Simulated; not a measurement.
# ThPb3 (AuCu3 type): how the settings move a single-point run

Aim: see which settings change the result for ThPb3 (AuCu3 type), by how much, and at what cost.

Program: an electronic-structure code. Level of theory: reference: DFT PBE, scalar-relativistic, plane waves, PAW. These are calculated values, not measurements.

**1. Starting point**

The structure is cubic, space group Pm-3m (No. 221). Conventional cell: a = 4.855 Å, b = 4.855 Å, c = 4.855 Å, α = 90.00°, β = 90.00°, γ = 90.00°. Th (site symmetry m-3m) is surrounded by 12 Pb at 3.43 Å. Around Pb (site symmetry 4/mmm) lie 4 Th at 3.43 Å and 8 Pb at 3.43 Å.

Structure file:

```cif
data_structure
_symmetry_space_group_name_H-M 'P 1'
_symmetry_Int_Tables_number 1
_cell_length_a 4.8550
_cell_length_b 4.8550
_cell_length_c 4.8550
_cell_angle_alpha 90.000
_cell_angle_beta 90.000
_cell_angle_gamma 90.000
_cell_volume 114.44
loop_
_atom_site_label
_atom_site_type_symbol
_atom_site_fract_x
_atom_site_fract_y
_atom_site_fract_z
_atom_site_occupancy
Th1 Th 0.00000 0.00000 0.00000 1
Pb1 Pb 0.00000 0.50000 0.50000 1
Pb2 Pb 0.50000 0.50000 0.00000 1
Pb3 Pb 0.50000 0.00000 0.50000 1
```

**2. The reference run**

Contents of input.yaml:

```yaml
crystal:
  lattice:
    - [4.8549982128, 0.0, 0.0]
    - [0.0, 4.8549982128, 0.0]
    - [0.0, 0.0, 4.8549982128]
  atoms:
    - { symbol: Th, position: [0.0, 0.0, 0.0] }
    - { symbol: Pb, position: [0.0, 0.5, 0.5] }
    - { symbol: Pb, position: [0.5, 0.5, 0.0] }
    - { symbol: Pb, position: [0.5, 0.0, 0.5] }
basis:
  ecutwfc: 420
  ecutrho_ratio: 4
kpoints:
  mp_grid: { grid: [6, 6, 6] }
hamiltonian:
  xc: pbe
scf:
  occupations: { method: gaussian, width: 0.05 }
output:
  forces: true
  stress: true
  eigenvalues: true
```

Started as:

```console
> dft run input.yaml --threads 4 --pin off --max-ram 6144MiB --backend cpu --events-out ev --progress --plain --runs-dir out
```

The main lines of its log:

```text
[...]
Basis set: ecut = 420 eV, 2205 PW (Γ), exchange–correlation on 72×72×72 points (8 copies of the dense FFT grid, shifted against one another)
[...]
k-points: 20 of 216
[...]
SCF iter   1: F=—  HF=-48953.807996 eV  |F-HF|=—  |Δ(HF+E_count)|=         —  Δρ=3.85e-3  dr2=3.93e-2  ethr=1.77e-3  ⟨swp⟩=6.1  Hψ=2766  notcnv=0
preconditioner: auto → Resta (q_TF=auto, 2.407 Å⁻¹)  ε∞=4.0  [insulator: Δε(μ)=0.114 eV  Ē_g=14.569 eV  σ=0.050 eV  W_gap=0.70  n_scr=26 (ndim 8)  ℏωp=25.0 eV  f_vac=0.000  D(μ)=5.62/eV (n_scr^D=56)  ε∞_Penn≈4.0]
SCF iter   2: F=—  HF=-48953.804803 eV  |F-HF|=—  |Δ(HF+E_count)|=   3.19e-3  Δρ=1.31e-3  dr2=7.20e-4  ethr=7.29e-5  ⟨swp⟩=3.1  Hψ=1333  notcnv=0  defer=24
[...]
SCF iter   5: F=—  HF=-48953.805547 eV  |F-HF|=—  |Δ(HF+E_count)|=   2.58e-5  Δρ=1.33e-5  dr2=3.02e-7  ethr=1.32e-8  ⟨swp⟩=2.0  Hψ=1134  notcnv=0  defer=24
SCF iter   6: F=-48953.805547 eV  HF=-48953.805547 eV  |F-HF|=1.47e-9  |Δ(HF+E_count)|=   1.16e-8  Δρ=2.55e-6  dr2=9.07e-9  ethr=1.85e-10  ⟨swp⟩=10.7  Hψ=3129  notcnv=0
[...]
SCF converged after 6 iterations
Free energy (F): -48953.805547 eV
[...]
E sigma→0 (E₀):  -48953.802147 eV
[...]
Fermi energy:    13.448146 eV
[...]
  P = ⅓ Tr σ = 2.5195 GPa (25.195 kbar)
[...]
```

Run time: 1.4 s. Hardware: 4 threads of Arm Neoverse V1, shared host; peak memory 0.46 GiB.

**3. Changing settings: preconditioner kerker_dos**

input.yaml, as its differences from that of step 2:

```diff
@@ -19,2 +19,3 @@
   occupations: { method: gaussian, width: 0.05 }
+  mixing: { preconditioner: kerker_dos }
 output:
@@ -22,2 +23 @@
   stress: true
-  eigenvalues: true
```

Started as:

```console
> dft run input.yaml --threads 4 --pin off --max-ram 6144MiB --backend cpu --events-out ev --progress --plain --runs-dir out
```

Log:

```text
Warning: RAYON_NUM_THREADS=4 ignored (pool sized by the plan → 4); use --threads N
Engine: dft, aarch64-unknown-linux-gnu
Pseudopotentials: kind: paw
Pseudopotential: Th, paw, valence charge 12, recommended cutoff 420 eV (normal), Th.paw
Pseudopotential: Pb, paw, valence charge 14, recommended cutoff 420 eV (normal), Pb.paw
Functional definition: PBE
  parameter kappa = 0.804
  parameter beta = 0.06672455060314922
  exchange = pbe_x(kappa = kappa, mu = beta*pi^2/3)
  correlation = pbe_c(beta = beta)
Crystal: 4 atoms, lattice volume = 114.437 Å³
Basis set: ecut = 420 eV, 2205 PW (Γ), exchange–correlation on 72×72×72 points (8 copies of the dense FFT grid, shifted against one another)
Bands: 31, of which v1, the nominal top of the filled ones, is band 27 counted from 1 (26 counted from 0)
Symmetry: 48 space group operations
Space group: Pm-3m (ITA 221), of the structure as read, at distance tolerance 4.9e-5 Å
k-points: 20 of 216
Non-local potential: Th, projectors of the file, l = 0: 3, l = 1: 2, l = 2: 2, l = 3: 3
Non-local potential: Pb, projectors of the file, l = 0: 2, l = 1: 2, l = 2: 2, l = 3: 2
PAW form: soft (Blöchl's): semilocal exchange-correlation on the pseudo side does not see the compensation charge
PAW one-centre angular grid: Th, 590 points (default); XC on 64 Gauss nodes
PAW one-centre angular grid: Pb, 590 points (default); XC on 64 Gauss nodes
Initial density: superposition of atomic densities (neutral atoms: chi_scale 0, normalization atom), corrected by the library's trained network
Initial wavefunctions: pseudopotential atomic-orbital guess
Functional: x = pbe(κ = 0.804, μ = 0.2195149727645171), c = pbe(β = 0.06672455060314922)
SCF iter   1: F=—  HF=-48953.808344 eV  |F-HF|=—  |Δ(HF+E_count)|=         —  Δρ=3.84e-3  dr2=3.88e-2  ethr=1.77e-3  ⟨swp⟩=6.3  Hψ=2611  notcnv=0
SCF iter   2: F=—  HF=-48953.806825 eV  |F-HF|=—  |Δ(HF+E_count)|=   1.52e-3  Δρ=2.10e-3  dr2=1.12e-2  ethr=7.19e-5  ⟨swp⟩=2.6  Hψ=952  notcnv=0  defer=4
SCF iter   3: F=—  HF=-48953.805478 eV  |F-HF|=—  |Δ(HF+E_count)|=   1.35e-3  Δρ=4.11e-4  dr2=3.32e-4  ethr=2.08e-5  ⟨swp⟩=2.7  Hψ=912  notcnv=0  defer=4
SCF iter   4: F=—  HF=-48953.805529 eV  |F-HF|=—  |Δ(HF+E_count)|=   5.16e-5  Δρ=1.35e-4  dr2=4.40e-5  ethr=6.15e-7  ⟨swp⟩=2.2  Hψ=1158  notcnv=0  defer=4
SCF iter   5: F=—  HF=-48953.805550 eV  |F-HF|=—  |Δ(HF+E_count)|=   2.03e-5  Δρ=6.32e-5  dr2=1.34e-5  ethr=8.15e-8  ⟨swp⟩=2.0  Hψ=914  notcnv=0  defer=5
SCF iter   6: F=—  HF=-48953.805547 eV  |F-HF|=—  |Δ(HF+E_count)|=   2.38e-6  Δρ=1.89e-5  dr2=7.18e-7  ethr=2.48e-8  ⟨swp⟩=2.0  Hψ=882  notcnv=0  defer=5
SCF iter   7: F=-48953.805547 eV  HF=-48953.805547 eV  |F-HF|=4.39e-9  |Δ(HF+E_count)|=   3.11e-9  Δρ=5.92e-6  dr2=5.68e-8  ethr=1.85e-10  ⟨swp⟩=5.5  Hψ=2454  notcnv=0
SCF 1 converged in 7 iterations: F = -48953.805547 eV  dr2 = 5.68e-8
SCF converged after 7 iterations
Free energy (F): -48953.805547 eV
Harris-Foulkes:  -48953.805547 eV  (|F-HF|=4.39e-9)
Internal energy: -48953.798747 eV  (E = F + TS)
E sigma→0 (E₀):  -48953.802147 eV
Entropy (-TS):   -0.006801 eV (-1.700 meV/atom)
Fermi energy:    13.448145 eV
--- Per-component energies (eV) ---
  E_band       = -36.436462
  E_kinetic    = 1098.892799
  E_local      = -3237.577966  (includes V_loc(G=0)·N_el)
  E_nonlocal   = 1209.966841
  E_hartree    = 1265.412992
  E_xc         = -1050.265495
  E_vxc        = -574.698499  (∫ρ·V_xc dr)
  E_paw        = -43273.566391  (= ΣΔE_a)
  E_vpaw       = -1063.845642  (= ΣTr[D̂ρ^β])
  E_aug_tail   = 0.000146  (compensation charges beyond the density's cutoff)
  E_ewald      = -4966.661673
  E_smearing   = -0.006801  (= −TS)
  E_closure    = -0.000000  (closes the sum)
  Σ components = -48953.805547   (vs F -48953.805547, Δ=0.00e0)
--- Forces (eV/Å), atoms counted from 1 ---
  atom   1  Th    -0.00000000     0.00000000    -0.00000000
  atom   2  Pb     0.00000000     0.00000000    -0.00000000
  atom   3  Pb     0.00000000     0.00000000     0.00000000
  atom   4  Pb    -0.00000000    -0.00000000     0.00000000
  max |Σ_I F_I| component: 5.71e-29 eV/Å
--- Stress (GPa, compression-positive) ---
        2.519356       0.000000       0.000000
       -0.000000       2.519356       0.000000
        0.000000       0.000000       2.519356
  P = ⅓ Tr σ = 2.5194 GPa (25.194 kbar)
```

It took 1.3 s on 4 threads of Arm Neoverse V1, shared host; peak memory 0.46 GiB.

Same state: the changed mixing leaves the energy within 0.5 meV/atom. Cost: 7 SCF cycles against 6.

**4. Changed: mp_grid.grid [2, 2, 2], n_extra_bands 8**

input.yaml, as its differences from that of step 2:

```diff
@@ -14,3 +14,3 @@
 kpoints:
-  mp_grid: { grid: [6, 6, 6] }
+  mp_grid: { grid: [2, 2, 2] }
 hamiltonian:
@@ -19,2 +19,3 @@
   occupations: { method: gaussian, width: 0.05 }
+  n_extra_bands: 8
 output:
@@ -22,2 +23,5 @@
   stress: true
-  eigenvalues: true
+  write_density: true
+  write_potential: true
+  elf: true
+  volumetric_format: npy
```

Started as:

```console
> dft run input.yaml --threads 4 --pin off --max-ram 6144MiB --backend cpu --events-out ev --progress --plain --runs-dir out
```

Log:

```text
Warning: RAYON_NUM_THREADS=4 ignored (pool sized by the plan → 4); use --threads N
scf.n_extra_bands = 8 over 27 filled bands (N_el = 54.0): the run solves 35 bands
Engine: dft, aarch64-unknown-linux-gnu
Pseudopotentials: kind: paw
Pseudopotential: Th, paw, valence charge 12, recommended cutoff 420 eV (normal), Th.paw
Pseudopotential: Pb, paw, valence charge 14, recommended cutoff 420 eV (normal), Pb.paw
Functional definition: PBE
  parameter kappa = 0.804
  parameter beta = 0.06672455060314922
  exchange = pbe_x(kappa = kappa, mu = beta*pi^2/3)
  correlation = pbe_c(beta = beta)
Crystal: 4 atoms, lattice volume = 114.437 Å³
Basis set: ecut = 420 eV, 2205 PW (Γ), exchange–correlation on 72×72×72 points (8 copies of the dense FFT grid, shifted against one another)
Bands: 35, of which v1, the nominal top of the filled ones, is band 27 counted from 1 (26 counted from 0)
Symmetry: 48 space group operations
Space group: Pm-3m (ITA 221), of the structure as read, at distance tolerance 4.9e-5 Å
k-points: 4 of 8
Non-local potential: Th, projectors of the file, l = 0: 3, l = 1: 2, l = 2: 2, l = 3: 3
Non-local potential: Pb, projectors of the file, l = 0: 2, l = 1: 2, l = 2: 2, l = 3: 2
PAW form: soft (Blöchl's): semilocal exchange-correlation on the pseudo side does not see the compensation charge
PAW one-centre angular grid: Th, 590 points (default); XC on 64 Gauss nodes
PAW one-centre angular grid: Pb, 590 points (default); XC on 64 Gauss nodes
Initial density: superposition of atomic densities (neutral atoms: chi_scale 0, normalization atom), corrected by the library's trained network
Initial wavefunctions: pseudopotential atomic-orbital guess
Functional: x = pbe(κ = 0.804, μ = 0.2195149727645171), c = pbe(β = 0.06672455060314922)
SCF iter   1: F=—  HF=-48952.612681 eV  |F-HF|=—  |Δ(HF+E_count)|=         —  Δρ=9.01e-3  dr2=3.50e-1  ethr=1.77e-3  ⟨swp⟩=6.2  Hψ=603  notcnv=0
preconditioner: auto → Resta (q_TF=auto, 2.407 Å⁻¹)  ε∞=3.9  [insulator: Δε(μ)=0.143 eV  Ē_g=14.666 eV  σ=0.050 eV  W_gap=0.95  n_scr=26 (ndim 8)  ℏωp=25.0 eV  f_vac=0.000  D(μ)=3.09/eV (n_scr^D=18)  ε∞_Penn≈3.9]
SCF iter   2: F=—  HF=-48952.557407 eV  |F-HF|=—  |Δ(HF+E_count)|=   5.53e-2  Δρ=5.14e-3  dr2=3.71e-2  ethr=6.49e-4  ⟨swp⟩=2.8  Hψ=205  notcnv=0  defer=4
SCF iter   3: F=—  HF=-48952.552583 eV  |F-HF|=—  |Δ(HF+E_count)|=   4.82e-3  Δρ=2.23e-3  dr2=8.65e-3  ethr=6.87e-5  ⟨swp⟩=3.0  Hψ=250  notcnv=0  defer=4
SCF iter   4: F=—  HF=-48952.551810 eV  |F-HF|=—  |Δ(HF+E_count)|=   7.73e-4  Δρ=8.35e-4  dr2=7.79e-4  ethr=1.60e-5  ⟨swp⟩=2.0  Hψ=180  notcnv=0  defer=4
SCF iter   5: F=—  HF=-48952.551920 eV  |F-HF|=—  |Δ(HF+E_count)|=   1.10e-4  Δρ=4.29e-4  dr2=5.56e-4  ethr=1.44e-6  ⟨swp⟩=2.0  Hψ=166  notcnv=0  defer=4
SCF iter   6: F=—  HF=-48952.551864 eV  |F-HF|=—  |Δ(HF+E_count)|=   5.57e-5  Δρ=2.04e-4  dr2=1.17e-4  ethr=1.03e-6  ⟨swp⟩=1.0  Hψ=136  notcnv=0  defer=4
SCF iter   7: F=—  HF=-48952.551849 eV  |F-HF|=—  |Δ(HF+E_count)|=   1.52e-5  Δρ=5.67e-5  dr2=8.52e-6  ethr=2.17e-7  ⟨swp⟩=2.0  Hψ=151  notcnv=0  defer=4
SCF iter   8: F=—  HF=-48952.551860 eV  |F-HF|=—  |Δ(HF+E_count)|=   1.19e-5  Δρ=9.84e-6  dr2=2.17e-7  ethr=1.58e-8  ⟨swp⟩=2.0  Hψ=149  notcnv=0  defer=4
SCF iter   9: F=-48952.551860 eV  HF=-48952.551860 eV  |F-HF|=9.56e-9  |Δ(HF+E_count)|=   3.62e-8  Δρ=2.06e-6  dr2=1.22e-8  ethr=1.85e-10  ⟨swp⟩=13.5  Hψ=936  notcnv=0
SCF 1 converged in 9 iterations: F = -48952.551860 eV  dr2 = 1.22e-8
SCF converged after 9 iterations
Free energy (F): -48952.551860 eV
Harris-Foulkes:  -48952.551860 eV  (|F-HF|=9.56e-9)
Internal energy: -48952.523903 eV  (E = F + TS)
E sigma→0 (E₀):  -48952.537882 eV
Entropy (-TS):   -0.027958 eV (-6.989 meV/atom)
Fermi energy:    13.519673 eV
--- Per-component energies (eV) ---
  E_band       = -31.422451
  E_kinetic    = 1101.733871
  E_local      = -3244.780927  (includes V_loc(G=0)·N_el)
  E_nonlocal   = 1212.927947
  E_hartree    = 1269.050431
  E_xc         = -1050.348260
  E_vxc        = -574.748202  (∫ρ·V_xc dr)
  E_paw        = -43274.445436  (= ΣΔE_a)
  E_vpaw       = -1064.657726  (= ΣTr[D̂ρ^β])
  E_aug_tail   = 0.000146  (compensation charges beyond the density's cutoff)
  E_ewald      = -4966.661673
  E_smearing   = -0.027958  (= −TS)
  E_closure    = 0.000000  (closes the sum)
  Σ components = -48952.551860   (vs F -48952.551860, Δ=0.00e0)
--- Forces (eV/Å), atoms counted from 1 ---
  atom   1  Th     0.00000000     0.00000000     0.00000000
  atom   2  Pb     0.00000000     0.00000000     0.00000000
  atom   3  Pb    -0.00000000    -0.00000000     0.00000000
  atom   4  Pb    -0.00000000    -0.00000000    -0.00000000
  max |Σ_I F_I| component: 3.34e-26 eV/Å
--- Stress (GPa, compression-positive) ---
        5.392349      -0.000000       0.000000
       -0.000000       5.392349       0.000000
        0.000000       0.000000       5.392349
  P = ⅓ Tr σ = 5.3923 GPa (53.923 kbar)
--- Band table (eV) ---
  k-point 0: bands = ["-26.5423", "-4.5679", "-4.5679", "-4.5679", "-3.4896", "-3.4896", "-3.4896", "-3.4768", "-3.3292", "-3.3292", "-3.2284", "-3.2284", "-3.2284", "-3.1532", "-3.1532", "-3.0112", "-2.9851", "-2.9851", "-2.9851", "2.0682", "6.6344", "6.6344", "10.9846", "10.9846", "10.9846", "13.7565", "13.7565", "13.7565", "14.7547", "14.7547", "14.8468", "14.8468", "14.8468", "15.1845", "15.4586"]
  k-point 1: bands = ["-26.5407", "-4.8072", "-4.6792", "-4.6792", "-3.4627", "-3.3086", "-3.2567", "-3.2556", "-3.2534", "-3.2367", "-3.2367", "-3.2245", "-3.2245", "-3.2171", "-3.1575", "-3.1014", "-3.0988", "-3.0988", "-2.9850", "3.6859", "4.1855", "6.9688", "10.7668", "10.7668", "11.2525", "12.7806", "13.2670", "13.2670", "14.1402", "14.8897", "15.1453", "15.3546", "15.3546", "15.6102", "15.6226"]
  k-point 2: bands = ["-26.5394", "-4.7615", "-4.7350", "-4.7350", "-3.3584", "-3.3584", "-3.3065", "-3.2624", "-3.2534", "-3.2368", "-3.2368", "-3.2138", "-3.2138", "-3.1893", "-3.1806", "-3.1637", "-3.0533", "-3.0533", "-3.0305", "4.3586", "5.1724", "5.1724", "8.9147", "11.7615", "11.7615", "12.5205", "13.5226", "13.5417", "13.5417", "15.1037", "15.1037", "15.1228", "15.2102", "15.3297", "15.3803"]
  k-point 3: bands = ["-26.5385", "-4.6460", "-4.6460", "-4.6460", "-3.3857", "-3.3818", "-3.3818", "-3.3818", "-3.3356", "-3.3356", "-3.3356", "-3.1994", "-3.1994", "-3.1994", "-3.1841", "-3.1841", "-3.0140", "-3.0140", "-3.0140", "5.0467", "5.0467", "5.0467", "9.0016", "10.8072", "10.8072", "10.8072", "14.9171", "14.9171", "14.9171", "14.9440", "15.1484", "15.1484", "15.1484", "15.4530", "16.0041"]
```

It took 0.68 s on 4 threads of Arm Neoverse V1, shared host; peak memory 0.38 GiB.

Changing the k-point mesh and band count moves the energy by +313.4 meV/atom, and the pressure goes from 2.5 to 5.4 GPa. The energy is not variational in the mesh, so the sign tells nothing. Of the settings changed, the mesh is the one that moves energies this far. The variant is not converged in its settings.

[end of part 1 of 2]
